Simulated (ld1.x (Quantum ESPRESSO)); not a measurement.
# Pseudopotential generation for Cs: TM, PBE

Task: generate the file, and judge it by its errors in other configurations, its logarithmic derivatives, its ghosts and its cutoff.

Program: ld1.x (Quantum ESPRESSO) 7.5. Reference atom: PBE, scalar-relativistic, spherical and spin-unpolarised. All values are calculated.

**1. The atom and the settings**

The settings as typed:

| Item | Value |
| --- | --- |
| element | caesium (Cs, Z = 55) |
| type | norm-conserving Troullier–Martins (Kleinman–Bylander form) |
| frozen core | [Kr] 4d10 |
| valence charge | 9 |
| reference configuration | 5s2 5p6 5d0 6s1 6p0 |
| partial waves | 5s (bound): rc 2.54 bohr; 5p (bound): rc 3.14 bohr; 5d (bound, empty): rc 3.72 bohr |
| occupied shells without a wave | 6s |
| local potential | all-electron potential smoothed inside 2.30 bohr (lloc = -1) |
| core correction | a·sin(br)/r model core inside 2.30 bohr |

The outer shells as boxes (Hund's rule for the drawing; the calculation is spin-unpolarised):

```
[Kr] core
4d [↑↓][↑↓][↑↓][↑↓][↑↓]
5s [↑↓]
5p [↑↓][↑↓][↑↓]
5d [  ][  ][  ][  ][  ]
6s [↑ ]
6p [  ][  ][  ]
```

The nodes and maxima of the atom's own shells, from an earlier all-electron run, set the scale for the radii.

All-electron outer shells of the reference configuration (PBE, scalar-relativistic, ld1.x):

| shell | level (eV) | outermost node (bohr) | outermost maximum (bohr) |
| --- | --- | --- | --- |
| 4p | -160.81 | 0.36 | 0.67 |
| 4d | -74.25 | 0.33 | 0.72 |
| 5s | -26.73 | 0.82 | 1.54 |
| 5p | -13.52 | 0.89 | 1.79 |
| 6s | -2.09 | 2.11 | 4.80 |
| 6p | -0.74 | 2.61 | 6.72 |
| 5d | -0.38 | 1.06 | 3.51 |

**2. The generation run**

The input, Cs.in:

```
 &input
   title='Cs', zed=55., rel=1, dft='PBE', iswitch=3,
   config='[Xe] 5d0 6s1 6p0',
   nld=3, rlderiv=4.05, eminld=-4.0, emaxld=5.0, deld=0.02
 /
 &inputp
   pseudotype=2, tm=.true., lloc=-1, rcloc=2.30,
   nlcc=.true., rcore=2.30,
   file_pseudopw='Cs.UPF', file_wfcaegen='ae.wfc', file_wfcncgen='nc.wfc', file_beta='beta', file_chi='chi'
 /
3
5S  1  0   2.00   0.00  2.54  2.54  0.0
5P  2  1   6.00   0.00  3.14  3.14  0.0
5D  3  2   0.00   0.00  3.72  3.72  0.0
 &test
   configts(1)='5s2 5p6 5d0 6s1 6p0'
 /
```

Run with:

```
ld1.x < Cs.in > Cs.out
```

What the program wrote to Cs.out (without the banner and most projector matrices):

```text
     Program LD1 v.7.5
     --------------------------- All-electron run ----------------------------

     Cs
     scalar relativistic calculation

     atomic number is 55.00
     dft =PBE   lsd =0 sic =0 latt =0  beta=0.20 tr2=1.0E-14
     Exchange-correlation= PBE
                           (   1   4   3   4   0   0   0)
     mesh =1251 r(mesh) = 101.25750 a.u. xmin = -7.00 dx = 0.01250
     1 Ry =  13.60569312 eV, c = 137.03599908

     n l     nl                  e(Ry)          e(Ha)          e(eV)
     1 0     1S 1( 2.00)     -2631.2632     -1315.6316    -35800.1590
     2 0     2S 1( 2.00)      -412.7392      -206.3696     -5615.6028
     2 1     2P 1( 6.00)      -370.2338      -185.1169     -5037.2869
     3 0     3S 1( 2.00)       -85.8062       -42.9031     -1167.4532
     3 1     3P 1( 6.00)       -72.1296       -36.0648      -981.3729
     4 0     4S 1( 2.00)       -16.1912        -8.0956      -220.2926
     4 1     4P 1( 6.00)       -11.8194        -5.9097      -160.8113
     3 2     3D 1(10.00)       -52.0614       -26.0307      -708.3317
     5 0     5S 1( 2.00)        -1.9647        -0.9824       -26.7316
     5 1     5P 1( 6.00)        -0.9935        -0.4968       -13.5178
     4 2     4D 1(10.00)        -5.4572        -2.7286       -74.2490
     5 2     5D 1( 0.00)        -0.0282        -0.0141        -0.3837
     6 0     6S 1( 1.00)        -0.1533        -0.0767        -2.0862
     6 1     6P 1( 0.00)        -0.0543        -0.0271        -0.7384

     final scf error:  6.5E-15 reached in  27 iterations

     Etot =  -15573.867606 Ry,   -7786.933803 Ha, -211893.263387 eV

     Ekin =   16409.340735 Ry,    8204.670368 Ha,  223260.454391 eV
     Encl =  -37688.139950 Ry,  -18844.069975 Ha, -512773.266540 eV
     Eh   =    6088.920038 Ry,    3044.460019 Ha,   82843.977482 eV
     Exc  =    -383.988428 Ry,    -191.994214 Ha,   -5224.428720 eV

     normalization and overlap integrals

     s(1S/1S) =  1.000000  <r> =   0.0261  <r2> =    0.0009  r(max) =   0.0169
     s(2S/2S) =  1.000000  <r> =   0.1121  <r2> =    0.0148  r(max) =   0.0947
     s(2P/2P) =  1.000000  <r> =   0.0982  <r2> =    0.0118  r(max) =   0.0765
     s(3S/3S) =  1.000000  <r> =   0.2990  <r2> =    0.1022  r(max) =   0.2739
     s(3P/3P) =  1.000000  <r> =   0.2970  <r2> =    0.1023  r(max) =   0.2672
     s(4S/4S) =  1.000000  <r> =   0.6947  <r2> =    0.5447  r(max) =   0.6409
     s(4P/4P) =  1.000000  <r> =   0.7394  <r2> =    0.6221  r(max) =   0.6738
     s(3D/3D) =  1.000000  <r> =   0.2736  <r2> =    0.0884  r(max) =   0.2215
     s(5S/5S) =  1.000000  <r> =   1.7413  <r2> =    3.4190  r(max) =   1.5375
     s(5P/5P) =  1.000000  <r> =   2.0872  <r2> =    4.9775  r(max) =   1.7863
     s(4D/4D) =  1.000000  <r> =   0.8366  <r2> =    0.8151  r(max) =   0.7172
     s(5D/5D) =  1.000000  <r> =   6.2222  <r2> =   50.4685  r(max) =   3.5084
     s(6S/6S) =  1.000000  <r> =   5.6889  <r2> =   36.9488  r(max) =   4.7954
     s(6P/6P) =  1.000000  <r> =   8.0986  <r2> =   75.1784  r(max) =   6.7205

     ------------------------ End of All-electron run ------------------------

     --------------------- Generating NC pseudopotential ---------------------

      Generating local potential from pseudized AE potential:
      Matching radius rcloc =   2.3000

      Local pseudo, rcloc= 2.323 Estimated cut-off energy=     4.65 Ry

      Computing core charge for nlcc:

       r > 2.32 : true rho core
       r < 2.32 : rho core = a sin(br)/r    a=   0.06  b=   1.19

      Integrated core pseudo-charge :   1.11

      Wfc   5S  rcut= 2.567  Using Troullier-Martins method

      Wfc   5P  rcut= 3.135  Using Troullier-Martins method

      Wfc   5D  rcut= 3.735  Using Troullier-Martins method

     ------------------- End of pseudopotential generation -------------------

     [... the all-electron block is printed once more ...]


     Computing logarithmic derivative in   4.05089
     Computing logarithmic derivative in   4.05089
     Computing the partial wave expansion
     R is outside the sphere for l=    0 j= 0.00
     R is outside the sphere for l=    1 j= 0.00
     R is outside the sphere for l=    2 j= 0.00

     ---------------------- Testing the pseudopotential ----------------------

     Cs
     scalar relativistic calculation

     atomic number is 55.00   valence charge is  9.00
     dft =PBE   lsd =0 sic =0 latt =0  beta=0.20 tr2=1.0E-14
     mesh =1251 r(mesh) = 101.25750 xmin = -7.00 dx = 0.01250

     n l     nl             e AE (Ry)        e PS (Ry)    De AE-PS (Ry)
     1 0     5S   1( 2.00)       -1.96474       -1.96474        0.00000
     2 1     5P   1( 6.00)       -0.99354       -0.99354        0.00000
     3 2     5D   1( 0.00)       -0.02820       -0.02820       -0.00000
     2 0     6S   1( 1.00)       -0.15333       -0.16123        0.00790  !
     3 1     6P   1( 0.00)       -0.05427       -0.05496        0.00069

     eps = 8.1E-15  iter = 15

     Etot =  -15573.867606 Ry,   -7786.933803 Ha, -211893.263387 eV
     Etotps =   -41.178554 Ry,     -20.589277 Ha,    -560.262772 eV

     Ekin =       9.656961 Ry,       4.828480 Ha,     131.389646 eV
     Encl =     -82.741602 Ry,     -41.370801 Ha,   -1125.756842 eV
     Ehrt =      32.665276 Ry,      16.332638 Ha,     444.433725 eV
     Ecxc =      -6.583799 Ry,      -3.291900 Ha,     -89.577153 eV
     (Ecc =      -0.189953 Ry,      -0.094977 Ha,      -2.584446 eV)
     Epseu=       5.824610 Ry,       2.912305 Ha,      79.247852 eV

     ---------------------- End of pseudopotential test ----------------------
```

Wall time 1.5 s (1 thread, shared host). (Generation and the later configuration tests together.)

All-electron and pseudo partial waves u(r) = r·R(r), from the program's wave files:

```csv
r (bohr),5s AE,5s PS,5d AE,5d PS
0.186,0.2650,0.1101,0.0823,0.0007
0.372,-0.1225,0.2212,-0.0371,0.0051
0.558,-0.4682,0.3341,-0.1277,0.0165
0.744,-0.1939,0.4487,-0.1185,0.0367
0.930,0.2536,0.5626,-0.0541,0.0661
1.116,0.6086,0.6693,0.0260,0.1032
1.302,0.8121,0.7574,0.1030,0.1454
1.488,0.8875,0.8125,0.1697,0.1894
1.674,0.8749,0.8227,0.2244,0.2317
1.860,0.8098,0.7858,0.2675,0.2694
2.046,0.7188,0.7119,0.3005,0.3008
2.232,0.6195,0.6185,0.3249,0.3254
2.418,0.5225,0.5225,0.3426,0.3434
2.604,0.4337,0.4337,0.3550,0.3559
2.790,0.3557,0.3557,0.3634,0.3641
2.976,0.2889,0.2889,0.3688,0.3691
3.162,0.2330,0.2330,0.3719,0.3721
3.348,0.1868,0.1868,0.3734,0.3735
3.534,0.1491,0.1491,0.3738,0.3738
3.720,0.1186,0.1186,0.3732,0.3732
3.906,0.0940,0.0940,0.3719,0.3719
4.092,0.0743,0.0743,0.3702,0.3702
4.278,0.0586,0.0586,0.3681,0.3681
4.464,0.0461,0.0461,0.3658,0.3658
4.650,0.0363,0.0363,0.3634,0.3634
4.836,0.0285,0.0285,0.3609,0.3609
```

(Continued in part 2 of 2.)
